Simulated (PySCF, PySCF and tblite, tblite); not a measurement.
# C3H7GeOS−: a path driven as pyramidal inversion, and NMR exchange

Aim: the barrier and rate of pyramidal inversion in C3H7GeOS− (`C=CC[O][GeH-][SH]`), and what it does to NMR lines.

Programs: PySCF 2.14.0 with density-fitted response routines of our own, and tblite 0.8.0. All values are computed, except where a source is named. Atoms count from 0 throughout.

## (1) The molecule as given

13 atoms, charge -1, multiplicity 1; geometry from: force field or distance geometry start.

Bonds of the start (Å): C0–C1 1.33, C0–H6 1.10, C0–H7 1.08, C1–C2 1.49, C1–H8 1.10, C2–H10 1.11, C2–H9 1.12, C2–O3 1.42, Ge4–H11 1.56, Ge4–S5 2.22, O3–Ge4 1.81, S5–H12 1.40.

## (2) GFN2-xTB relaxation, start minimum

What the job is given:

```
{"job": {"xc": "GFN2-xTB", "basis": "xTB", "kind": "relax"}, "charge": -1, "multiplicity": 1}
C      2.093500     0.942500    -0.324600
C      1.750900    -0.209500     0.242700
C      0.341900    -0.544200     0.596600
O     -0.420900    -0.615700    -0.599500
Ge    -2.123400    -0.990600    -0.125000
S     -3.153700     0.889600     0.454700
H      1.326500     1.686000    -0.570700
H      3.129000     1.166400    -0.550600
H      2.542200    -0.932800     0.492500
H     -0.064400     0.256200     1.268900
H      0.317600    -1.517800     1.128900
H     -2.860400    -1.618000    -1.343500
H     -2.883300     1.488300    -0.778000
```

Launch:

```sh
OMP_NUM_THREADS=1 python ens_run.py task.json out
```

The driver reads the study from task.json and runs its stages one after another.

Output:

```text
step      E/eV     max force
  0    -528.79645    5.265
  1    -529.38315    3.591
  2    -529.82706    1.229
  3    -529.88671    1.148
  4    -529.92087    0.684
  5    -529.93678    0.572
  6    -529.96825    0.438
  7    -529.98569    0.361
  8    -530.00298    0.323
  9    -530.01678    0.308
 10    -530.03135    0.353
 11    -530.04252    0.250
 12    -530.05041    0.211
 13    -530.05878    0.268
 14    -530.06842    0.309
 15    -530.07723    0.268
 16    -530.08394    0.177
 17    -530.08868    0.150
 18    -530.09314    0.181
 19    -530.09731    0.155
 20    -530.09996    0.113
 21    -530.10204    0.118
 22    -530.10439    0.129
 23    -530.10729    0.164
 24    -530.11068    0.157
 25    -530.11389    0.139
 26    -530.11660    0.159
 27    -530.11909    0.150
 28    -530.12173    0.157
 29    -530.12445    0.152
 30    -530.12702    0.119
 31    -530.12909    0.123
 32    -530.13077    0.114
 33    -530.13245    0.103
 34    -530.13425    0.109
 35    -530.13606    0.100
 36    -530.13772    0.099
 37    -530.13910    0.091
 38    -530.14025    0.084
 39    -530.14132    0.087
 40    -530.14233    0.077
 41    -530.14313    0.064
 42    -530.14373    0.081
 43    -530.14435    0.084
 44    -530.14534    0.095
 45    -530.14697    0.149
 46    -530.14924    0.171
 47    -530.15148    0.136
 48    -530.15310    0.088
 49    -530.15448    0.089
 50    -530.15622    0.101
 51    -530.15674    0.174
 52    -530.15944    0.155
 53    -530.16075    0.157
 54    -530.16336    0.161
 55    -530.16478    0.091
 56    -530.16874    0.106
 57    -530.17157    0.414
 58    -530.17408    0.237
 59    -530.17877    0.149
 60    -530.18200    0.277
 61    -530.18741    0.294
 62    -530.21335    0.715
 63    -530.20243    0.787
 64    -530.23439    0.224
 65    -530.24065    0.495
 66    -530.25150    0.314
 67    -530.26867    0.201
 68    -530.27827    0.213
 69    -530.28194    0.129
 70    -530.28359    0.127
 71    -530.28546    0.119
 72    -530.28784    0.140
 73    -530.29146    0.120
 74    -530.29417    0.128
 75    -530.29712    0.129
 76    -530.29979    0.121
 77    -530.30248    0.130
 78    -530.30530    0.138
 79    -530.30867    0.194
 80    -530.31282    0.212
 81    -530.31810    0.220
 82    -530.32473    0.227
 83    -530.33243    0.261
 84    -530.34075    0.227
 85    -530.34615    0.221
 86    -530.35526    0.224
 87    -530.36139    0.259
 88    -530.36954    0.202
 89    -530.37295    0.201
 90    -530.37630    0.149
 91    -530.37757    0.126
 92    -530.37902    0.104
 93    -530.38125    0.099
 94    -530.38202    0.104
 95    -530.38342    0.083
 96    -530.38479    0.108
 97    -530.38643    0.087
 98    -530.38735    0.077
 99    -530.38779    0.053
100    -530.38801    0.033
101    -530.38815    0.029
102    -530.38824    0.020
103    -530.38830    0.023
104    -530.38834    0.017
105    -530.38838    0.018
106    -530.38841    0.016
107    -530.38844    0.017
108    -530.38849    0.022
109    -530.38854    0.021
110    -530.38859    0.017
111    -530.38863    0.016
112    -530.38869    0.019
113    -530.38879    0.027
114    -530.38894    0.036
115    -530.38918    0.039
116    -530.38956    0.059
117    -530.39021    0.072
118    -530.39117    0.087
119    -530.39234    0.098
120    -530.39338    0.074
121    -530.39385    0.061
122    -530.39394    0.076
123    -530.39435    0.044
124    -530.39446    0.027
125    -530.39454    0.018
126    -530.39457    0.010
127    -530.39459    0.009
128    -530.39461    0.011
129    -530.39464    0.015
130    -530.39468    0.021
131    -530.39472    0.018
132    -530.39476    0.014
133    -530.39479    0.013
134    -530.39481    0.015
135    -530.39482    0.013
136    -530.39483    0.007
137    -530.39484    0.007
138    -530.39485    0.009
139    -530.39486    0.010
140    -530.39486    0.007
141    -530.39487    0.006
142    -530.39487    0.008
143    -530.39489    0.010
144    -530.39490    0.012
145    -530.39493    0.014
146    -530.39496    0.014
147    -530.39501    0.017
148    -530.39507    0.018
149    -530.39514    0.021
150    -530.39522    0.023
151    -530.39532    0.028
152    -530.39544    0.029
153    -530.39558    0.027
154    -530.39570    0.029
155    -530.39573    0.050
156    -530.39581    0.021
157    -530.39585    0.012
158    -530.39589    0.011
159    -530.39591    0.012
160    -530.39593    0.008
161    -530.39594    0.005
162    -530.39594    0.004
163    -530.39594    0.005
164    -530.39595    0.005
165    -530.39595    0.005
166    -530.39595    0.004
167    -530.39595    0.005
168    -530.39596    0.004
169    -530.39596    0.004
170    -530.39596    0.004
171    -530.39596    0.004
172    -530.39597    0.005
173    -530.39597    0.006
174    -530.39598    0.007
175    -530.39599    0.009
176    -530.39600    0.010
177    -530.39601    0.009
178    -530.39602    0.008
179    -530.39604    0.008
180    -530.39606    0.010
181    -530.39608    0.012
182    -530.39609    0.010
183    -530.39611    0.009
184    -530.39611    0.009
185    -530.39612    0.006
186    -530.39612    0.005
187    -530.39613    0.003
188    -530.39613    0.003
```

Hardware: 1 thread of Intel Xeon Platinum 8488C, shared host.

Relaxing gained 1.600 eV and moved the atoms by 1.10 Å on average (rms).

## (3) Relaxed scan, inversion

What the job is given:

```
{"job": {"xc": "GFN2-xTB", "basis": "xTB", "coordinate": [["t", [11, 3, 5, 4], 0.3333333333333333], ["t", [3, 5, 11, 4], 0.3333333333333333], ["t", [5, 11, 3, 4], 0.3333333333333333]], "kind": "drive"}, "charge": -1, "multiplicity": 1}
C      1.507754     0.968508    -0.448135
C      1.158918    -0.250804    -0.086304
C      0.285876    -0.571304     1.088750
O     -0.656331    -1.545341     0.802212
Ge    -2.115599    -1.349060    -0.374319
S     -2.717864     0.913065     0.150855
H      1.173778     1.837028     0.098416
H      2.124159     1.158083    -1.313379
H      1.463460    -1.114779    -0.661341
H     -0.193865     0.353268     1.447491
H      0.926019    -0.955459     1.909924
H     -1.120554    -0.721038    -1.965818
H     -1.840140     1.278320    -0.755780
```

Output:

```text
point  coordinate     E/eV
  0     40.700     -530.25896
  1     26.300     -530.00560
  2     12.700     -529.99706
  3      0.000     -529.99367
  4    -12.600     -529.99647
  5    -25.700     -530.01633
  6    -40.200     -530.20117
  7    -50.200     -530.32760
```

The highest point is number 3, 6.1 kcal/mol above the first.

## (4) Nudged elastic band, leg 1

The job, as its differences from that of step 3:

```diff
@@ -1,2 +1,2 @@
-{"job": {"xc": "GFN2-xTB", "basis": "xTB", "coordinate": [["t", [11, 3, 5, 4], 0.3333333333333333], ["t", [3, 5, 11, 4], 0.3333333333333333], ["t", [5, 11, 3, 4], 0.3333333333333333]], "kind": "drive"}, "charge": -1, "multiplicity": 1}
+{"job": {"xc": "GFN2-xTB", "basis": "xTB", "kind": "neb"}, "charge": -1, "multiplicity": 1}
 C      1.507754     0.968508    -0.448135
```

Output:

```text
image   E - E0 / eV
  0       0.0000
  1       0.1248
  2       0.4024
  3       0.1336
  4       0.0663
  5       0.0401
  6       0.0172
```

Hardware: 1 thread of Intel Xeon Platinum 8488C, shared host.

The highest point is number 2, 9.3 kcal/mol above the first.

## (5) Saddle search, leg 1

What the job is given:

```
{"job": {"xc": "GFN2-xTB", "basis": "xTB", "kind": "saddle"}, "charge": -1, "multiplicity": 1}
C      1.808926     1.119900    -0.070107
C      1.658262    -0.159421     0.217040
C      0.616857    -0.677523     1.162857
O     -0.419260    -1.306415     0.482468
Ge    -2.029026    -1.107305    -0.484334
S     -2.054527     1.192090    -0.757200
H      1.189230     1.871594     0.389957
H      2.532995     1.469958    -0.789818
H      2.250263    -0.917045    -0.282811
H      0.222463     0.160022     1.755744
H      1.073245    -1.410062     1.854505
H     -3.752330    -1.192545    -1.954272
H     -3.097099     0.956751    -1.524029
```

Output:

```text
step      E/eV     max force
  0    -529.99375   0.0438
  1    -529.99839   0.0717
  2    -529.99907   0.1095
  3    -530.00024   0.0981
  4    -530.00127   0.1897
  5    -530.00167   0.0282
  6    -530.00236   0.0201
  7    -530.00343   0.0261
  8    -530.00453   0.0462
  9    -530.00560   0.1054
 10    -530.00509   0.0103
 11    -530.00565   0.0164
 12    -530.00622   0.0219
 13    -530.00678   0.0091
 14    -530.00742   0.0357
 15    -530.00711   0.0036
lowest wavenumbers (cm-1): -153.0 8.9 37.0 65.4 106.8 210.0
```

Point group C1; 1 imaginary mode, 153i cm⁻¹, carried by H11, H12. It was not shown to link both ends.

## (6) Saddle search, leg 1

What the job is given:

```
{"job": {"xc": "GFN2-xTB", "basis": "xTB", "kind": "saddle"}, "charge": -1, "multiplicity": 1}
C      1.717494     1.138704    -0.025533
C      1.612383    -0.144793     0.261616
C      0.609516    -0.702345     1.225959
O     -0.416614    -1.322460     0.523216
Ge    -1.857245    -1.119937    -0.685788
S     -2.041133     1.184399    -0.722264
H      1.101829     1.872105     0.467592
H      2.393871     1.506345    -0.781809
H      2.188844    -0.886895    -0.278014
H      0.213924     0.107856     1.856034
H      1.089168    -1.452479     1.881163
H     -3.589868    -1.136041    -2.153871
H     -3.022169     0.955540    -1.568302
```

Output:

```text
step      E/eV     max force
  0    -529.99367   0.0470
  1    -529.99717   0.0256
  2    -529.99875   0.1438
  3    -529.99799   0.0110
  4    -529.99904   0.0240
  5    -529.99994   0.0601
  6    -529.99940   0.0120
  7    -529.99980   0.0168
  8    -530.00017   0.0203
  9    -530.00052   0.0215
 10    -530.00086   0.0215
 11    -530.00125   0.0149
 12    -530.00174   0.0297
 13    -530.00221   0.0368
 14    -530.00283   0.0126
 15    -530.00362   0.0245
 16    -530.00443   0.0181
 17    -530.00546   0.0367
 18    -530.00663   0.0593
 19    -530.00756   0.0477
 20    -530.00771   0.2459
 21    -530.00829   0.0049
 22    -530.00887   0.0214
 23    -530.00854   0.0030
lowest wavenumbers (cm-1): -153.2 13.8 41.7 64.3 110.2 210.1
```

Point group C1; 1 imaginary mode, 153i cm⁻¹, carried by H11, H12. It was not shown to link both ends.

## (7) Shieldings, start: revPBE/pcSseg-1

What the job is given:

```
{"job": {"kind": "nmr", "xc": "revPBE", "basis": "pcSseg-1", "pop": false}, "charge": -1, "multiplicity": 1}
C      1.507754     0.968508    -0.448135
C      1.158918    -0.250804    -0.086304
C      0.285876    -0.571304     1.088750
O     -0.656331    -1.545341     0.802212
Ge    -2.115599    -1.349060    -0.374319
S     -2.717864     0.913065     0.150855
H      1.173778     1.837028     0.098416
H      2.124159     1.158083    -1.313379
H      1.463460    -1.114779    -0.661341
H     -0.193865     0.353268     1.447491
H      0.926019    -0.955459     1.909924
H     -1.120554    -0.721038    -1.965818
H     -1.840140     1.278320    -0.755780
```

Output:

```text
coarse grid: 51760 points
cycle   1  E = -2668.2027197025  dE = -2.971e-01  |g| = 1.356e+00  |ddm| = 3.339e+00
cycle   2  E = -2666.1017072041  dE =  2.101e+00  |g| = 3.200e+00  |ddm| = 4.497e+00
cycle   3  E = -2668.2496069686  dE = -2.148e+00  |g| = 9.250e-01  |ddm| = 4.376e+00
cycle   4  E = -2668.4305138240  dE = -1.809e-01  |g| = 2.278e-01  |ddm| = 1.202e+00
cycle   5  E = -2668.4334659366  dE = -2.952e-03  |g| = 1.914e-01  |ddm| = 5.937e-01
cycle   6  E = -2668.4440576411  dE = -1.059e-02  |g| = 5.752e-02  |ddm| = 2.507e-01
cycle   7  E = -2668.4448644315  dE = -8.068e-04  |g| = 1.930e-02  |ddm| = 7.289e-02
cycle   8  E = -2668.4449680582  dE = -1.036e-04  |g| = 5.168e-03  |ddm| = 2.687e-02
cycle   9  E = -2668.4449745533  dE = -6.495e-06  |g| = 1.426e-03  |ddm| = 5.707e-03
final grid: 107224 points
cycle  10  E = -2668.4449579616  dE =  9.832e-07  |g| = 2.756e-03  |ddm| = 5.142e-03
cycle  11  E = -2668.4449505564  dE =  7.405e-06  |g| = 6.693e-03  |ddm| = 8.538e-03
cycle  12  E = -2668.4449594405  dE = -8.884e-06  |g| = 7.670e-04  |ddm| = 6.405e-03
cycle  13  E = -2668.4449595833  dE = -1.428e-07  |g| = 1.243e-04  |ddm| = 8.812e-04
cycle  14  E = -2668.4449595870  dE = -3.701e-09  |g| = 3.050e-05  |ddm| = 1.290e-04
cycle  15  E = -2668.4449595872  dE = -2.501e-10  |g| = 5.269e-06  |ddm| = 3.000e-05
converged SCF energy = -2668.4449595872

GIAO shielding tensors (ppm)
atom      isotropic    diamagn.    paramagn.     s11        s22        s33       span
  0 C       74.448     255.053    -180.605    -30.656     94.612    159.388    190.045
  1 C       27.113     255.174    -228.061    -81.339     23.950    138.727    220.067
  2 C      109.686     243.151    -133.465     82.091    103.839    143.128     61.037
  3 O      236.589     400.653    -164.065    135.204    251.159    323.404    188.200
  4 Ge    1248.362    2752.686   -1504.325   1031.873   1232.852   1480.360    448.487
  5 S      758.532    1058.868    -300.335    612.367    780.031    883.200    270.833
  6 H       26.809      32.936      -6.127     23.727     26.729     29.971      6.244
  7 H       26.932      30.881      -3.949     23.639     26.577     30.579      6.939
  8 H       25.633      32.606      -6.973     21.788     26.211     28.900      7.113
  9 H       25.978      31.068      -5.090     22.764     25.962     29.208      6.444
 10 H       26.924      28.810      -1.886     21.693     26.870     32.208     10.515
 11 H       23.962      27.195      -3.232     20.994     22.122     28.771      7.777
 12 H       29.672      33.094      -3.423     18.790     29.898     40.326     21.536
```

It took 28 s on 1 thread of Intel Xeon Platinum 8488C, shared host; peak memory 0.66 GiB.

Key values: HOMO -0.11 eV, LUMO 3.01 eV.

(Continued in part 2 of 2.)
